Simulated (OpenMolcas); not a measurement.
**C6H12O (cyclohexanol): a chain of runs**

We compute a series of 9 runs (HF/STO-3G, CASSCF(6,6)/STO-3G, DMRG/STO-3G) of C6H12O (cyclohexanol). 

Program for the calculation: OpenMolcas 26.06.

## (1) Starting point

C6H12O has 19 atoms, charge 0, and is taken as a singlet. SMILES: `OC1CCCCC1`. The coordinates come from a GFN2-xTB relaxation.

Some bond lengths: O1–C2 1.414 Å, C2–C3 1.527 Å, C3–C4 1.524 Å, C4–C5 1.526 Å, C5–C6 1.526 Å, C2–C7 1.531 Å, C6–C7 1.526 Å, O1–H8 0.963 Å, C2–H9 1.105 Å, C3–H10 1.091 Å, C3–H11 1.091 Å, C4–H12 1.093 Å, C4–H13 1.091 Å, C5–H14 1.092 Å, C5–H15 1.092 Å, C6–H16 1.092 Å. Some angles: O1–C2–C3 107.6°, O1–C2–C7 111.9°, C3–C2–C7 110.0°, C2–C3–C4 110.8°, C3–C4–C5 110.6°, C4–C5–C6 110.4°, C5–C6–C7 110.5°, C2–C7–C6 110.6°, O1–C2–H9 109.4°, C3–C2–H9 109.0°.

## (2) The energy at HF/STO-3G (RICD fitting) (run 1)

Contents of coord.xyz:

```xyz
19

O     -1.919450    -0.827710     1.551650
C     -1.159620    -0.251400     0.507660
C     -0.340700    -1.366920    -0.138630
C      0.519980    -0.818700    -1.271130
C      1.443060     0.282580    -0.757760
C      0.628600     1.400960    -0.114960
C     -0.230500     0.852330     1.020130
H     -2.383700    -0.127250     2.021990
H     -1.840350     0.178360    -0.248730
H      0.288760    -1.817650     0.630500
H     -1.020340    -2.136330    -0.506480
H     -0.125630    -0.414080    -2.054280
H      1.109550    -1.626820    -1.707660
H      2.129290    -0.136070    -0.018320
H      2.039120     0.682980    -1.580230
H      1.294590     2.176040     0.269570
H     -0.017250     1.858030    -0.868800
H      0.408110     0.434000     1.801610
H     -0.823530     1.657650     1.463860
```

Contents of step1.inp:

```
&GATEWAY
  Coord=coord.xyz
  Basis=STO-3G
  Group=NoSym
  RICD

&SEWARD

&SCF
  PrOrbitals=0
```

On the command line:

```console
$ export MOLCAS_MEM=1860
$ pymolcas step1.inp > step1.log
```

The program printed:

```text
--- Start Module: gateway ---

                                              &GATEWAY

                       available to each process: 1.9 GB of memory, 1 thread

++    Symmetry information:
      ---------------------

                    Character Table for C1

                             E
                    a        1  x, y, xy, Rz, z, xz, Ry, yz, Rx, I
--

++    Basis set information:
      ----------------------

      Basis set label: O.STO-3G.........

[... 126 lines left out ...]
      Nuclear repulsion energy =  331.74756434
[... 44 lines left out ...]
                                   SCF        iterations: Energy and convergence statistics
[... 17 lines left out ...]
 *                                             SCF/KS-DFT Program, Final results                                             *
[... 42 lines left out ...]
      Dipole Moment (debye):
[... 11 lines left out ...]
--- Stop Module: scf /rc=_RC_ALL_IS_WELL_ ---

.##################.
.# Happy landing! #.
.##################.

    Timing: Wall=1.63 User=1.37 System=0.25
```

Wall time 1.9 s (1 thread of Arm Neoverse V1, shared host); peak memory 0.08 GiB.

## (3) The energy at CASSCF(6,6)/STO-3G (RICD fitting) (run 2)

coord.xyz is that of step 2.

Contents of step2.input:

```
* C6H12O CASSCF

&GATEWAY
  Coord = coord.xyz
  Basis = STO-3G
  Group = NoSym
  RICD

&SEWARD

&RASSCF
  FileOrb = $CurrDir/step1.ScfOrb
  Spin = 1
  Nactel = 6 0 0
  Inactive = 25
  Ras2 = 6
  OrbListing = Nothing
  OrbAppear = Compact
```

On the command line:

```console
$ export MOLCAS_MEM=1860
$ pymolcas step2.input > step2.log
```

The program printed:

```text
--- Start Module: gateway ---

                                              &GATEWAY

                       available to each process: 1.9 GB of memory, 1 thread

++    Symmetry information:
      ---------------------

                    Character Table for C1

                             E
                    a        1  x, y, xy, Rz, z, xz, Ry, yz, Rx, I
--

++    Basis set information:
      ----------------------

      Basis set label: O.STO-3G.........

[... 205 lines left out ...]
      Convergence after 18 iterations
[... 11 lines left out ...]
      energy=    -305.332572
[... 11 lines left out ...]
      *                                                    Final results                                                     *
[... 16 lines left out ...]
      Final state energy(ies):
[... 37 lines left out ...]
      Dipole Moment (debye):
[... 11 lines left out ...]
      Average orbitals are written to the RASORB file
      Natural orbitals for root   1 are written to the RASORB.1 file
      Spin density orbitals for root   1 are written to the SPDORB.1 file

--- Stop Module: rasscf /rc=_RC_ALL_IS_WELL_ ---
--- Module rasscf spent 1 second ---

.##################.
.# Happy landing! #.
.##################.

    Timing: Wall=2.62 User=2.27 System=0.34
```

It took 2.9 s on 1 thread of Arm Neoverse V1, shared host; peak memory 0.083 GiB.

Runs 3 to 6 aren't shown in full; the table further down has their settings and results.

## (4) A single-point energy at DMRG/STO-3G (RICD fitting, bond dimension 32) (run 7)

coord.xyz is that of step 3.

Contents of step7.input:

```
* C6H12O DMRG-SCF
>>> EXPORT MOLCAS_PRINT=2
&GATEWAY
Coord = coord.xyz
Basis = STO-3G
Group = NoSym
RICD
&SEWARD
&RASSCF
FileOrb = $CurrDir/step2.RasOrb
Spin = 1
Nactel = 6 0 0
Inactive = 25
Ras2 = 6
OrbListing = Nothing
OrbAppear = Compact
DMRG
RGInput
nsweeps = 6
max_bond_dimension = 32
EndRG
```

On the command line:

```console
$ export MOLCAS_MEM=1860
$ pymolcas step7.input > step7.log
```

The program printed:

```text
--- Start Module: gateway ---

                                              &GATEWAY

                       available to each process: 1.9 GB of memory, 1 thread

++    Symmetry information:
      ---------------------

                    Character Table for C1

                             E
                    a        1  x, y, xy, Rz, z, xz, Ry, yz, Rx, I
--

++    Basis set information:
      ----------------------

      Basis set label: O.STO-3G.........

[... 168 lines left out ...]
      SVD truncation threshold (final)            0.100E-10
[... 54 lines left out ...]
      Note: transformation to natural orbitals
[... 13 lines left out ...]
      RASSCF energy for state  1                   -305.33257173
[... 49 lines left out ...]
      Dipole Moment (debye):
[... 11 lines left out ...]
      Average orbitals are written to the RASORB file
      Natural orbitals for root   1 are written to the RASORB.1 file
      Spin density orbitals for root   1 are written to the SPDORB.1 file

--- Stop Module: rasscf /rc=_RC_ALL_IS_WELL_ ---
--- Module rasscf spent 4 seconds ---

.##################.
.# Happy landing! #.
.##################.

    Timing: Wall=5.47 User=4.77 System=0.68
```

Run time: 5.7 s. Hardware: 1 thread of Arm Neoverse V1, shared host; peak memory 0.083 GiB.

Run 8 isn't shown in full; the table further down has it.

## (5) A single-point energy at DMRG/STO-3G (RICD fitting, bond dimension 128) (run 9)

coord.xyz is that of step 4.

Contents of step9.input:

```
* C6H12O DMRG-SCF

&GATEWAY
  Coord=coord.xyz
  Basis=STO-3G
  Group=NoSym
  RICD

&SEWARD

&RASSCF
  FileOrb=$CurrDir/step2.RasOrb
  Spin=1
  Nactel=6 0 0
  Inactive=25
  Ras2=6
  OrbListing=Nothing
  OrbAppear=Compact
  DMRG
  RGInput
  nsweeps = 6
  max_bond_dimension = 128
  EndRG
```

On the command line:

```console
$ export MOLCAS_MEM=1860
$ pymolcas step9.input > step9.log
```

The program printed:

```text
--- Start Module: gateway ---

                                              &GATEWAY

                       available to each process: 1.9 GB of memory, 1 thread

++    Symmetry information:
      ---------------------

                    Character Table for C1

                             E
                    a        1  x, y, xy, Rz, z, xz, Ry, yz, Rx, I
--

++    Basis set information:
      ----------------------

      Basis set label: O.STO-3G.........

[... 168 lines left out ...]
      SVD truncation threshold (final)            0.100E-10
[... 54 lines left out ...]
      Note: transformation to natural orbitals
[... 13 lines left out ...]
      RASSCF energy for state  1                   -305.33257174
[... 49 lines left out ...]
      Dipole Moment (debye):
[... 11 lines left out ...]
      Average orbitals are written to the RASORB file
      Natural orbitals for root   1 are written to the RASORB.1 file
      Spin density orbitals for root   1 are written to the SPDORB.1 file

--- Stop Module: rasscf /rc=_RC_ALL_IS_WELL_ ---
--- Module rasscf spent 4 seconds ---

.##################.
.# Happy landing! #.
.##################.

    Timing: Wall=5.09 User=4.45 System=0.61
```

It took 5.4 s on 1 thread of Arm Neoverse V1, shared host; peak memory 0.083 GiB.

## (6) Overview of the runs

```
run                                           level      active rule  inactive  number of roots  energy (Eh)  dipole moment (D) of the reference  wall time
  1                        HF/STO-3G (RICD fitting)                –         –                –  -305.277654                                1.45      1.9 s
  2               CASSCF(6,6)/STO-3G (RICD fitting)  frontier window        25                1  -305.332572                                1.40      2.9 s
  3    DMRG/STO-3G (RICD fitting, bond dimension 2)  frontier window        25                1  -305.309040                                1.40       19 s
  4    DMRG/STO-3G (RICD fitting, bond dimension 4)  frontier window        25                1  -305.325320                                1.39       13 s
  5    DMRG/STO-3G (RICD fitting, bond dimension 8)  frontier window        25                1  -305.331226                                1.40      5.4 s
  6   DMRG/STO-3G (RICD fitting, bond dimension 16)  frontier window        25                1  -305.332479                                1.40        6 s
  7   DMRG/STO-3G (RICD fitting, bond dimension 32)  frontier window        25                1  -305.332572                                1.40      5.7 s
  8   DMRG/STO-3G (RICD fitting, bond dimension 64)  frontier window        25                1  -305.332572                                1.40      5.4 s
  9  DMRG/STO-3G (RICD fitting, bond dimension 128)  frontier window        25                1  -305.332572                                1.40      5.4 s
```

Convergence of the total energy with the bond dimension, against the last and best point:

```
bond dimension  from the best (mEh)  wall time
             2              +23.532       19 s
             4               +7.251       13 s
             8               +1.345      5.4 s
            16               +0.093        6 s
            32               +0.000      5.7 s
            64               +0.000      5.4 s
           128               +0.000      5.4 s
```

Convergence of the dipole moment (CASSCF density) with the bond dimension, against the last and best point:

```
bond dimension  from the best (D)  wall time
             2            -0.0038       19 s
             4            -0.0070       13 s
             8            +0.0010      5.4 s
            16            -0.0005        6 s
            32            -0.0000      5.7 s
            64            +0.0000      5.4 s
           128            +0.0000      5.4 s
```

## (7) Summary of results

| quantity | value |
| --- | --- |
| run 9, DMRG/STO-3G: total energy | -305.33257 Eh |
| run 9, DMRG/STO-3G: dipole moment (CASSCF density) | 1.40 D |

**Reading.** For the total energy to stay within 10 mEh of the best point, 4 is the least that serves (13 s against 5.4 s). For the total energy to stay within 2 mEh of the best point, 8 is the least that serves (5.4 s against 5.4 s). For the dipole moment (CASSCF density) to stay within 0.005 D of the best point, 8 is the least that serves (5.4 s against 5.4 s). Below the Hartree–Fock energy in this basis: CASSCF(6,6) -54.9 mEh; DMRG -31.4 mEh; DMRG -47.7 mEh; DMRG -53.6 mEh; DMRG -54.8 mEh; DMRG -54.9 mEh; DMRG -54.9 mEh; DMRG -54.9 mEh. Active-space methods hold only the correlation inside their space unless a perturbation or CI step follows. The dipole moment runs from 1.39 D (DMRG/STO-3G) to 1.45 D (HF/STO-3G). All runs together took 64 s, the longest 19 s.
